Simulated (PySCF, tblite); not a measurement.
# C5H12AsBO2: geometry, infrared bands and NMR shifts

What infrared bands and NMR shifts should C5H12AsBO2 (`OB(O)[C@@H]1CCC[AsH]C1`) show?

Programs: tblite 0.8.0 and PySCF 2.14.0, with density-fitted response routines of our own. Each step states its level of theory. These are calculated values for one molecule in the gas phase, unless marked as measured. Atoms count from 0, in the outputs and in this text.

## (1) The molecule as given

21 atoms, charge 0, multiplicity 1; geometry from: force field or distance geometry start.

Bonds of the start (Å): O0–B1 1.46, B1–O2 1.49, B1–C3 1.59, C3–C4 1.51, C4–C5 1.51, C5–C6 1.52, C6–As7 1.98, As7–C8 1.97, C8–C3 1.49, O0–H9 0.99, O2–H10 0.99, C3–H11 1.12, C4–H12 1.12, C4–H13 1.12, C5–H14 1.10, C5–H15 1.11, C6–H16 1.09, C6–H17 1.10, As7–H18 1.57, C8–H19 1.12, C8–H20 1.09.

## (2) Relaxing the molecule with GFN2-xTB

What the job is given:

```
{"job": {"kind": "relax", "xc": "GFN2-xTB", "basis": "xTB"}, "charge": 0, "multiplicity": 1}
O      2.266100    -1.070200    -0.943700
B      1.864200    -0.333300     0.250000
O      2.814600    -0.322600     1.395900
C      0.710300     0.762700     0.259600
C     -0.473400     0.356900     1.102700
C     -1.268600    -0.805400     0.561100
C     -2.220000    -0.198300    -0.460400
As    -1.035200     0.222400    -1.986600
C      0.392400     1.265300    -1.106600
H      2.002800    -2.015700    -0.841200
H      2.291100    -0.416600     2.231800
H      1.159000     1.632100     0.799000
H     -0.148800     0.062600     2.133400
H     -1.118900     1.264700     1.174000
H     -0.652700    -1.541000     0.028400
H     -1.804000    -1.346800     1.372500
H     -3.058600    -0.840200    -0.711500
H     -2.552200     0.756200    -0.027500
H     -0.397500    -1.112000    -2.519200
H     -0.044300     2.291500    -0.964000
H      1.264600     1.404600    -1.748000
```

Started as:

```bash
$ OMP_NUM_THREADS=1 python probes_run.py task.json out
```

One launch serves the whole session: the jobs run in the order shown.

Log:

```text
step      E/eV     max force
  0    -777.32715    3.138
  1    -777.86565    2.043
  2    -778.17656    1.736
  3    -778.30270    1.481
  4    -778.59021    1.180
  5    -778.68956    1.149
  6    -778.89519    0.884
  7    -778.96945    0.959
  8    -779.06302    0.986
  9    -779.14371    0.834
 10    -779.18914    0.724
 11    -779.23785    0.649
 12    -779.26799    0.519
 13    -779.29621    0.366
 14    -779.30870    0.364
 15    -779.31903    0.242
 16    -779.32633    0.242
 17    -779.33397    0.181
 18    -779.33901    0.179
 19    -779.34403    0.179
 20    -779.34874    0.188
 21    -779.35343    0.173
 22    -779.35754    0.162
 23    -779.36191    0.156
 24    -779.36689    0.154
 25    -779.37220    0.169
 26    -779.37709    0.168
 27    -779.38151    0.155
 28    -779.38613    0.170
 29    -779.39098    0.164
 30    -779.39520    0.137
 31    -779.39818    0.119
 32    -779.40024    0.096
 33    -779.40204    0.093
 34    -779.40382    0.091
 35    -779.40549    0.094
 36    -779.40695    0.101
 37    -779.40819    0.085
 38    -779.40920    0.064
 39    -779.40993    0.052
 40    -779.41043    0.044
 41    -779.41081    0.042
 42    -779.41117    0.038
 43    -779.41154    0.053
 44    -779.41191    0.055
 45    -779.41226    0.053
 46    -779.41262    0.041
 47    -779.41300    0.042
 48    -779.41336    0.052
 49    -779.41363    0.036
 50    -779.41377    0.029
 51    -779.41387    0.021
 52    -779.41398    0.026
 53    -779.41411    0.033
 54    -779.41424    0.026
 55    -779.41435    0.024
 56    -779.41445    0.024
 57    -779.41458    0.030
 58    -779.41474    0.037
 59    -779.41494    0.036
 60    -779.41514    0.040
 61    -779.41533    0.037
 62    -779.41557    0.051
 63    -779.41588    0.057
 64    -779.41623    0.052
 65    -779.41661    0.051
 66    -779.41703    0.063
 67    -779.41756    0.076
 68    -779.41822    0.080
 69    -779.41894    0.071
 70    -779.41964    0.068
 71    -779.42040    0.066
 72    -779.42140    0.092
 73    -779.42276    0.114
 74    -779.42412    0.137
 75    -779.42279    0.293
 76    -779.42616    0.079
 77    -779.42690    0.062
 78    -779.42831    0.107
 79    -779.42901    0.077
 80    -779.43001    0.073
 81    -779.43089    0.065
 82    -779.43162    0.083
 83    -779.43246    0.083
 84    -779.43312    0.139
 85    -779.43366    0.064
 86    -779.43396    0.043
 87    -779.43420    0.032
 88    -779.43442    0.031
 89    -779.43463    0.026
 90    -779.43475    0.019
 91    -779.43481    0.018
 92    -779.43486    0.018
 93    -779.43494    0.021
 94    -779.43507    0.027
 95    -779.43524    0.029
 96    -779.43542    0.030
 97    -779.43562    0.030
 98    -779.43582    0.033
 99    -779.43603    0.034
100    -779.43621    0.027
101    -779.43637    0.030
102    -779.43653    0.029
103    -779.43671    0.038
104    -779.43687    0.028
105    -779.43699    0.027
106    -779.43708    0.019
107    -779.43715    0.022
108    -779.43726    0.025
109    -779.43738    0.033
110    -779.43749    0.033
111    -779.43758    0.025
112    -779.43766    0.027
113    -779.43774    0.025
114    -779.43779    0.016
115    -779.43783    0.014
116    -779.43786    0.014
117    -779.43789    0.019
118    -779.43793    0.016
119    -779.43796    0.012
120    -779.43798    0.010
121    -779.43799    0.012
122    -779.43801    0.012
123    -779.43802    0.013
124    -779.43803    0.008
```

The steps of the relaxation: (not every step is listed)

```tsv
step	energy from step 0 (eV)	largest force (eV/Å)
0	0.0000	3.1383
1	-0.5385	2.0433
2	-0.8494	1.7362
3	-0.9755	1.4809
4	-1.2631	1.1796
5	-1.3624	1.1487
6	-1.5680	0.8837
7	-1.6423	0.9590
8	-1.7359	0.9858
19	-2.0169	0.1788
30	-2.0681	0.1371
41	-2.0837	0.0415
52	-2.0868	0.0263
63	-2.0887	0.0569
74	-2.0970	0.1367
85	-2.1065	0.0642
96	-2.1083	0.0301
107	-2.1100	0.0217
118	-2.1108	0.0155
119	-2.1108	0.0121
120	-2.1108	0.0102
121	-2.1108	0.0120
122	-2.1109	0.0122
123	-2.1109	0.0127
124	-2.1109	0.0079
```

Close pairs (by a distance rule), those that changed most:

```tsv
bond	before (Å)	after (Å)	change (Å)
B1–O2	1.489	1.361	-0.128
O0–B1	1.459	1.348	-0.111
As7–H18	1.572	1.499	-0.072
C3–C8	1.490	1.528	+0.038
O2–H10	0.991	0.955	-0.036
O0–H9	0.987	0.958	-0.029
C3–C4	1.509	1.536	+0.027
C8–H19	1.124	1.098	-0.026
```

The end geometry stands in the next job.

## (3) Infrared spectrum with GFN2-xTB

What the job is given:

```
{"job": {"kind": "ir", "xc": "GFN2-xTB", "basis": "xTB"}, "charge": 0, "multiplicity": 1}
O      2.236855    -0.743431    -1.131233
B      1.745985    -0.450999     0.089727
O      2.147244    -1.225486     1.134645
C      0.761103     0.812496     0.241454
C     -0.412915     0.547828     1.196167
C     -1.288673    -0.622302     0.752909
C     -2.081685    -0.309306    -0.508204
As    -0.933928     0.089881    -2.080421
C      0.267883     1.319558    -1.112658
H      2.839936    -1.487513    -1.151416
H      1.780132    -1.012254     1.990260
H      1.355495     1.623267     0.693235
H     -0.024006     0.342975     2.199581
H     -1.032119     1.447834     1.266531
H     -0.653966    -1.497107     0.577777
H     -1.980782    -0.873850     1.564620
H     -2.737411    -1.151500    -0.751255
H     -2.727748     0.557533    -0.332057
H     -0.107522    -1.149696    -1.910434
H     -0.289344     2.256704    -0.979374
H      1.126545     1.542310    -1.750327
```

Log:

```text
mode    cm-1     km/mol
  1      34.7      1.65
  2      96.1      0.45
  3     115.8      2.04
  4     196.6      0.79
  5     237.3      2.35
  6     245.8      1.67
  7     319.3      4.78
  8     367.2      0.54
  9     403.2     13.75
 10     434.6      3.17
 11     465.7      5.00
 12     538.9     22.98
 13     546.6     53.30
 14     554.5     67.23
 15     613.5     10.66
 16     635.0    265.84
 17     671.8      6.14
 18     703.2     11.88
 19     741.0     27.76
 20     821.3     49.54
 21     841.0     37.35
 22     875.6      4.95
 23     929.2     22.28
 24     949.6    146.28
 25     958.2     96.62
 26     989.9     16.11
 27    1001.5     25.58
 28    1079.7      0.82
 29    1096.4      3.67
 30    1123.8      7.55
 31    1162.3      1.53
 32    1174.1      5.64
 33    1200.3    199.34
 34    1222.6    106.92
 35    1249.1      3.90
 36    1268.9     80.78
 37    1285.7    132.31
 38    1300.9    147.03
 39    1314.3     44.84
 40    1350.1      1.98
 41    1359.4      3.70
 42    1447.7      0.60
 43    1456.4      0.22
 44    1487.2      1.29
 45    1500.4      0.38
 46    1954.9    652.92
 47    2847.9     91.65
 48    2876.5     63.49
 49    2911.7     42.35
 50    2916.6     48.12
 51    2923.0     82.68
 52    2931.5     84.75
 53    2946.2     65.15
 54    2946.8     93.81
 55    2953.6     52.91
 56    3609.8     14.59
 57    3654.9     17.27
```

Which atoms move in the most intense modes:

```tsv
cm⁻¹	km/mol	atoms
635	265.8	H9 69 %, B1 12 %, O0 11 %
950	146.3	H10 68 %
958	96.6	H9 53 %, O0 24 %, O2 12 %
1200	199.3	B1 26 %, H20 14 %, H16 10 %
1223	106.9	B1 21 %, H16 12 %
1286	132.3	B1 25 %, H15 14 %, H17 13 %, H14 12 %
1301	147.0	B1 36 %, C3 19 %, H11 11 %
1955	652.9	H18 99 %
```

## (4) Shielding tensors: PBE0/pcSseg-1

Same as in step 3 but for these lines:

```diff
@@ -1,2 +1,2 @@
-{"job": {"kind": "ir", "xc": "GFN2-xTB", "basis": "xTB"}, "charge": 0, "multiplicity": 1}
+{"job": {"kind": "nmr", "xc": "PBE0", "basis": "pcSseg-1"}, "charge": 0, "multiplicity": 1}
 O      2.236855    -0.743431    -1.131233
```

With the program's defaults for keys left out, this is: GIAO PBE0/pcSseg-1 NMR shielding, non-relativistic, gas phase.

Log:

```text
coarse grid: 78440 points
cycle   1  E = -2607.8939398795  dE =  3.287e-01  |g| = 1.125e+00  |ddm| = 4.171e+00
cycle   2  E = -2607.7673248553  dE =  1.266e-01  |g| = 1.329e+00  |ddm| = 1.588e+00
cycle   3  E = -2608.0617354556  dE = -2.944e-01  |g| = 1.561e-01  |ddm| = 1.047e+00
cycle   4  E = -2608.0658863172  dE = -4.151e-03  |g| = 3.911e-02  |ddm| = 1.142e-01
cycle   5  E = -2608.0660699839  dE = -1.837e-04  |g| = 1.197e-02  |ddm| = 3.204e-02
cycle   6  E = -2608.0661001883  dE = -3.020e-05  |g| = 2.842e-03  |ddm| = 1.263e-02
cycle   7  E = -2608.0661014622  dE = -1.274e-06  |g| = 9.691e-04  |ddm| = 2.413e-03
final grid: 167208 points
cycle   8  E = -2608.0660875814  dE = -1.743e-07  |g| = 1.400e-03  |ddm| = 4.318e-03
cycle   9  E = -2608.0660871447  dE =  4.368e-07  |g| = 2.093e-03  |ddm| = 2.559e-03
cycle  10  E = -2608.0660879648  dE = -8.202e-07  |g| = 1.509e-04  |ddm| = 1.454e-03
cycle  11  E = -2608.0660879695  dE = -4.651e-09  |g| = 2.196e-05  |ddm| = 1.536e-04
cycle  12  E = -2608.0660879696  dE = -9.550e-11  |g| = 7.092e-06  |ddm| = 2.664e-05
converged SCF energy = -2608.0660879696

GIAO shielding tensors (ppm)
atom      isotropic    diamagn.    paramagn.     s11        s22        s33       span
  0 O      209.628     386.202    -176.574    107.546    239.782    281.556    174.010
  1 B       70.931     194.023    -123.091     52.433     67.169     93.192     40.759
  2 O      212.666     388.146    -175.480     90.719    256.087    291.193    200.474
  3 C      156.758     251.428     -94.670    148.689    158.697    162.888     14.198
  4 C      151.104     248.243     -97.139    142.952    152.525    157.836     14.884
  5 C      151.795     248.003     -96.208    141.425    151.852    162.108     20.683
  6 C      162.190     247.236     -85.046    151.343    165.920    169.307     17.964
  7 As    1502.428    2873.961   -1371.533   1454.080   1477.617   1575.588    121.508
  8 C      160.987     246.651     -85.663    147.346    165.762    169.854     22.508
  9 H       27.507      29.516      -2.009     21.670     22.731     38.120     16.450
 10 H       27.370      33.236      -5.866     20.332     26.281     35.497     15.164
 11 H       29.928      31.675      -1.746     25.118     27.975     36.692     11.574
 12 H       30.049      33.181      -3.132     25.841     28.070     36.236     10.395
 13 H       30.109      32.178      -2.068     27.100     27.807     35.420      8.320
 14 H       30.292      32.115      -1.823     27.327     29.652     33.898      6.571
 15 H       29.500      30.366      -0.867     23.870     27.741     36.888     13.018
 16 H       30.107      29.433       0.674     24.445     27.697     38.180     13.735
 17 H       30.334      30.176       0.158     25.903     28.292     36.806     10.903
 18 H       27.716      29.816      -2.100     21.496     25.126     36.525     15.029
 19 H       30.213      30.539      -0.325     25.476     28.434     36.730     11.254
 20 H       29.615      30.122      -0.508     24.993     27.379     36.473     11.480
```

Wall time 42 s (1 thread of Intel Xeon 6975P-C, shared host); peak memory 1.1 GiB.

The references, computed at this level on geometries of the same kind, shield at (ppm): 1H TMS 31.72, 13C TMS 186.9, 17O H2O 336.1, 11B BF3·OEt2 100.1, 75As AsH3 1989. Their shielding less the atom's gives the shift. The references are single molecules in the gas phase, so shifts against H2O, NH3, PH3, H3PO4 or CFCl3 are not on the usual liquid scales and can be off by tens of ppm. Shifts against hydride references such as AlH4− lie on their own scale. Atoms listed in one row are averaged.

```tsv
atoms	environment	σ (ppm)	δ (ppm)
C4	sp3 CH2 in a ring	151.1	35.8
C5	sp3 CH2 in a ring	151.8	35.1
C3	sp3 CH bonded to B	156.8	30.2
C8	sp3 CH2 bonded to As	161.0	25.9
C6	sp3 CH2 bonded to As	162.2	24.7
H9, H10	hydrogen on an oxygen bonded to B	27.44	4.28
H18	hydrogen on an arsenic bonded to 2 C, in a 6-membered ring	27.72	4.00
H15	hydrogen on an sp3 CH2 in a ring	29.50	2.22
H20	hydrogen on an sp3 CH2 bonded to As	29.61	2.10
H11	hydrogen on an sp3 CH bonded to B	29.93	1.79
H12	hydrogen on an sp3 CH2 in a ring	30.05	1.67
H16	hydrogen on an sp3 CH2 bonded to As	30.11	1.61
H13	hydrogen on an sp3 CH2 in a ring	30.11	1.61
H19	hydrogen on an sp3 CH2 bonded to As	30.21	1.50
H14	hydrogen on an sp3 CH2 in a ring	30.29	1.42
H17	hydrogen on an sp3 CH2 bonded to As	30.33	1.38
O0, O2	oxygen bonded to B, H	211.1	124.9
B1	boron bonded to C, 2 O	70.9	29.1
As7	arsenic bonded to 2 C, H, in a 6-membered ring	1502	486
```

Charges from the same density, by scheme (e):

```tsv
atoms	Mulliken	IAO	Hirshfeld	ESP fit
O0, O2	-0.41	-0.55	-0.25	-0.68
B1	0.62	0.49	0.24	0.62
C3	-0.47	-0.27	-0.10	-0.19
C4	-0.19	-0.24	-0.07	-0.02
C5	-0.22	-0.25	-0.08	-0.10
C6	-0.36	-0.44	-0.12	-0.01
As7	0.08	0.34	0.15	-0.33
C8	-0.30	-0.43	-0.12	0.06
```

Mayer bond orders: O0–B1 1.23, B1–O2 1.21, B1–C3 0.89, C3–C4 1.03, C4–C5 1.03, C5–C6 1.01, C6–As7 1.00, As7–C8 1.01, C8–C3 1.01.

Ring of atoms C3, C4, C5, C6, As7, C8: NICS(0) -1.6, NICS(1) -1.9, NICS(1)zz 4.9 ppm (means of both faces).

## (5) Summary of results

| quantity | value |
| --- | --- |
| strongest single infrared mode (GFN2-xTB) | 1955 cm⁻¹, 653 km/mol |
| zero-point energy (GFN2-xTB) | 105.6 kcal/mol |
| 13C shifts against TMS (PBE0/pcSseg-1) | 35.8, 35.1, 30.2, 25.9, 24.7 ppm |
| 1H shifts against TMS (PBE0/pcSseg-1, means over atoms taken as alike) | 4.28, 4.00, 2.22, 2.10, 1.79, 1.67, 1.61, 1.61, 1.50, 1.42, 1.38 ppm |
| 17O shifts against H2O (PBE0/pcSseg-1, means over atoms taken as alike) | 124.9 ppm |
| 11B shifts against BF3·OEt2 (PBE0/pcSseg-1) | 29.1 ppm |
| 75As shifts against AsH3 (PBE0/pcSseg-1) | 486 ppm |

What this shows: The optimisation took 124 steps and gained 2.111 eV; among the close pairs (by a distance rule), B1–O2 changed most, from 1.489 to 1.361 Å. All 57 modes are real, so the xTB geometry is a minimum. The strongest single mode, at 1955 cm⁻¹, moves mainly H18. Unscaled tight-binding wavenumbers are off by several per cent, some by more. Its intensities can rank the bands wrongly. At PBE0/pcSseg-1: The widest tensor belongs to O0, O2: span 187 ppm, with a paramagnetic part of -176 ppm. Spin-orbit coupling is left out, which matters for shieldings and couplings at and beside the heavy atoms.
